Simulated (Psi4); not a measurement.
**CH5BO2 (SMILES COBO): BHLYP/cc-pVDZ**

Aim: the vertical ionisation energy of CH5BO2 at BHLYP/cc-pVDZ, from 2 runs. 

The calculation is run with Psi4 1.11.

## Step 1: The molecule

CH5BO2: 9 atoms, total charge 0, spin state singlet. SMILES: `COBO`. The coordinates come from a PBE0-D4/def2-TZVP relaxation. This is one conformer, not always the lowest.

Bond lengths: C1–O2 1.410 Å, O2–B3 1.356 Å, B3–O4 1.356 Å, C1–H5 1.094 Å, C1–H6 1.092 Å, C1–H7 1.092 Å, B3–H8 1.199 Å, O4–H9 0.962 Å. Some angles: C1–O2–B3 121.7°, O2–B3–O4 119.6°, O2–C1–H5 111.5°, O2–C1–H6 109.2°, O2–C1–H7 109.3°, O2–B3–H8 121.8°, O4–B3–H8 118.6°, B3–O4–H9 112.1°, H5–C1–H6 109.1°, H5–C1–H7 109.0°.

## Step 2: Energy and forces at BHLYP/cc-pVDZ

Input file input.inp:

```
memory 2200 mb

molecule geom {
  0 1
  C      0.53252482     1.51537138    -1.99819640
  O     -0.21448392     0.85944744     0.47432126
  B     -0.25492405    -1.57622056     1.26914007
  O     -0.99135032    -2.11365867     3.66323409
  H      1.07355341    -0.15080014    -3.09461550
  H      2.13803614     2.80888891    -1.90144243
  H     -1.02952279     2.47081691    -2.95118529
  H      0.34752063    -3.28509990    -0.08995096
  H     -1.43411316    -0.61661763     4.59619188
  units au
  symmetry c1
  no_reorient
  no_com
}

set globals {
  basis cc-pVDZ
  puream true
  e_convergence 1e-09
  d_convergence 1e-08
  scf_type pk
  dft_radial_points 99
  dft_spherical_points 590
}

result, w = gradient("bhhlyp", return_wfn=True)
```

On the command line:

```sh
$ psi4 -n 1 input.inp input.out
```

input.out:

```text
[...]
  Running in c1 symmetry.
[...]
  Nuclear repulsion =  115.438950572107530
[...]
  Multiplicity = 1
[...]
  Nalpha       = 16
  Nbeta        = 16
[...]
    Number of basis functions: 81
[...]
   @RKS iter   1:  -216.22594140063524   -6.65238e-01   7.97703e-03 DIIS/ADIIS
[...]
   @RKS iter  11:  -216.39852506278282   -2.27374e-12   3.28471e-09 DIIS
[...]
    Orbital Energies [Eh]
    ---------------------
    Doubly Occupied:
       1A    -19.698397     2A    -19.693761     3A    -10.647134
       4A     -7.121679     5A     -1.183265     6A     -1.145715
       7A     -0.800550     8A     -0.639839     9A     -0.594849
      10A     -0.546914    11A     -0.534710    12A     -0.450851
      13A     -0.436463    14A     -0.434923    15A     -0.385999
      16A     -0.364248
[...]
  @RKS Final Energy:  -216.39852506278282
   => Energetics <=
    Nuclear Repulsion Energy =            115.4389505721075295
    One-Electron Energy =                -523.6467783429022802
    Two-Electron Energy =                 206.6382246134211016
    DFT Exchange-Correlation Energy =     -14.8289219054091443
    Empirical Dispersion Energy =           0.0000000000000000
    VV10 Nonlocal Energy =                  0.0000000000000000
    Total Energy =                       -216.3985250627828236
[...]
 Multipole Moments:
 ------------------------------------------------------------------------------------
     Multipole            Electronic (a.u.)      Nuclear  (a.u.)        Total (a.u.)
 ------------------------------------------------------------------------------------
 L = 1.  Multiply by 2.5417464519 to convert [e a0] to [Debye]
 Dipole X            :          6.6958760           -6.6306710            0.0652050
 Dipole Y            :          8.1953211           -7.5953762            0.5999449
 Dipole Z            :        -24.3858741           24.0159624           -0.3699116
 Magnitude           :                                                    0.7078278
[...]
  -Total Gradient:
     Atom            X                  Y                   Z
    ------   -----------------  -----------------  -----------------
       1        0.000824325394     0.001064824391    -0.002948235218
       2       -0.000497857529     0.002795605396     0.001001789429
       3        0.001138498523    -0.003118539904    -0.002945720309
       4       -0.000170101781    -0.004532783459     0.001864569313
       5       -0.000086162648     0.000036330570     0.000279129201
       6       -0.000396431366    -0.000453338765     0.000094077134
       7        0.000344350171    -0.000384655250     0.000314938429
       8        0.000291394694     0.000529786285    -0.000942779238
       9       -0.001449128455     0.004065056620     0.003285201765
[...]
```

It took 31 s on 1 thread of Intel Xeon Platinum 8259CL at 2.50GHz (Skylake/Cascade Lake), shared host; peak memory 1.4 GiB.

## Step 3: The doublet cation: a single-point energy at UBHLYP/cc-pVDZ

Input file ch5bo2.xyz:

```xyz
9
CH5BO2
C      0.281800     0.801900    -1.057400
O     -0.113500     0.454800     0.251000
B     -0.134900    -0.834100     0.671600
O     -0.524600    -1.118500     1.938500
H      0.568100    -0.079800    -1.637600
H      1.131400     1.486400    -1.006200
H     -0.544800     1.307500    -1.561700
H      0.183900    -1.738400    -0.047600
H     -0.758900    -0.326300     2.432200
```

Input file run.py:

```python
import psi4

psi4.set_memory('2200 MB')
psi4.set_num_threads(1)
psi4.core.set_output_file('psi4.out', False)

with open('ch5bo2.xyz') as f:
    atoms = ''.join(f.readlines()[2:])
molecule = psi4.geometry('1 2\n' + atoms + 'symmetry c1')

psi4.set_options({
    'basis': 'cc-pVDZ',
    'reference': 'uks',
    'puream': True,
    'e_convergence': 1e-09,
    'd_convergence': 1e-08,
    'scf_type': 'pk',
    'dft_radial_points': 99,
    'dft_spherical_points': 590,
    'maxiter': 100,
})

e_tot, wfn = psi4.energy("bhhlyp", return_wfn=True)
psi4.oeprop(wfn, "LOWDIN_CHARGES", "WIBERG_LOWDIN_INDICES", "MULLIKEN_CHARGES")
print(f'total energy {e_tot:.8f} hartree = {e_tot * 27.211386:.5f} eV')
```

On the command line:

```sh
$ python run.py
```

psi4.out:

```text
[...]
  Running in c1 symmetry.
[...]
  Nuclear repulsion =  115.438950461155656
[...]
  Multiplicity = 2
[...]
  Nalpha       = 16
  Nbeta        = 15
[...]
    Number of basis functions: 81
[...]
   @UKS iter   1:  -215.87835349810746   -3.17650e-01   6.11463e-03 ADIIS/DIIS
[...]
   @UKS iter  19:  -215.99517593716266   -2.28226e-11   6.00470e-09 DIIS
[...]
   @S^2 Observed:                7.786744705E-01
[...]
    Orbital Energies [Eh]
    ---------------------
    Alpha Occupied:
       1A    -20.088162     2A    -19.990452     3A    -10.906983
       4A     -7.387547     5A     -1.542400     6A     -1.438136
       7A     -1.090596     8A     -0.917732     9A     -0.885546
      10A     -0.875322    11A     -0.848339    12A     -0.726248
      13A     -0.723201    14A     -0.697979    15A     -0.695227
      16A     -0.655023
    Alpha Virtual:
      17A     -0.161483    18A     -0.101326    19A     -0.088561
      20A     -0.061368    21A     -0.030872    22A     -0.030618
      23A      0.009670    24A      0.055800    25A      0.095819
[...]
  @UKS Final Energy:  -215.99517593716266
   => Energetics <=
    Nuclear Repulsion Energy =            115.4389504611556561
    One-Electron Energy =                -514.4991833474939540
    Two-Electron Energy =                 197.6863983993655154
    DFT Exchange-Correlation Energy =     -14.6213414501898509
    Empirical Dispersion Energy =           0.0000000000000000
    VV10 Nonlocal Energy =                  0.0000000000000000
    Total Energy =                       -215.9951759371626565
  UHF NO Occupations:
  HONO-2 :   14  A 1.9991723
  HONO-1 :   15  A 1.9875910
[...]
 Multipole Moments:
 ------------------------------------------------------------------------------------
     Multipole            Electronic (a.u.)      Nuclear  (a.u.)        Total (a.u.)
 ------------------------------------------------------------------------------------
 L = 1.  Multiply by 2.5417464519 to convert [e a0] to [Debye]
 Dipole X            :         -0.9729691            1.1507181            0.1777491
 Dipole Y            :         -0.9602071            1.9946939            1.0344868
 Dipole Z            :          3.2316948           -4.0759431           -0.8442483
 Magnitude           :                                                    1.3470386
[...]
  Mulliken Charges: (a.u.)
   Center  Symbol    Alpha    Beta     Spin     Total
       1     C     2.94589  2.96312 -0.01723  0.09099
       2     O     4.32534  3.63510  0.69025  0.03956
       3     B     2.36458  2.51376 -0.14918  0.12166
       4     O     4.13674  3.81122  0.32552  0.05204
       5     H     0.43664  0.43850 -0.00187  0.12486
       6     H     0.45435  0.37581  0.07854  0.16984
       7     H     0.45522  0.37370  0.08152  0.17108
       8     H     0.49196  0.48924  0.00272  0.01880
       9     H     0.38927  0.39955 -0.01028  0.21118
   Total alpha = 16.00000, Total beta = 15.00000, Total charge =  1.00000
[...]
```

Standard output:

```text
total energy -215.99517594 hartree = -5877.52811 eV
```

It took 46 s on 1 thread of Intel Xeon Platinum 8259CL at 2.50GHz (Skylake/Cascade Lake), shared host; peak memory 1.4 GiB.

## Step 4: Summary of results

Level: BHLYP/cc-pVDZ.

```
                                          quantity          value
                      singlet CH5BO2: total energy  -216.39853 Eh
                     singlet CH5BO2: dipole moment         1.80 D
                       singlet CH5BO2: HOMO energy       -9.91 eV
                       singlet CH5BO2: LUMO energy        2.47 eV
                     singlet CH5BO2: HOMO–LUMO gap       12.38 eV
          singlet CH5BO2: largest force on an atom     0.279 eV/Å
                      doublet cation: total energy  -215.99518 Eh
doublet cation: HOMO energy (highest over α and β)      -17.45 eV
 doublet cation: LUMO energy (lowest over α and β)      -12.08 eV
                              doublet cation: ⟨S²⟩          0.779
vertical ionisation energy (to the doublet cation)      10.976 eV
```

Removing an electron at fixed nuclei costs 10.98 eV (253 kcal/mol). The largest force (singlet CH5BO2) is 0.28 eV/Å: the shape isn't a stationary point for this species at this level. The negative HOMO energy of the first species, 9.91 eV, lies 1.06 eV below that difference.
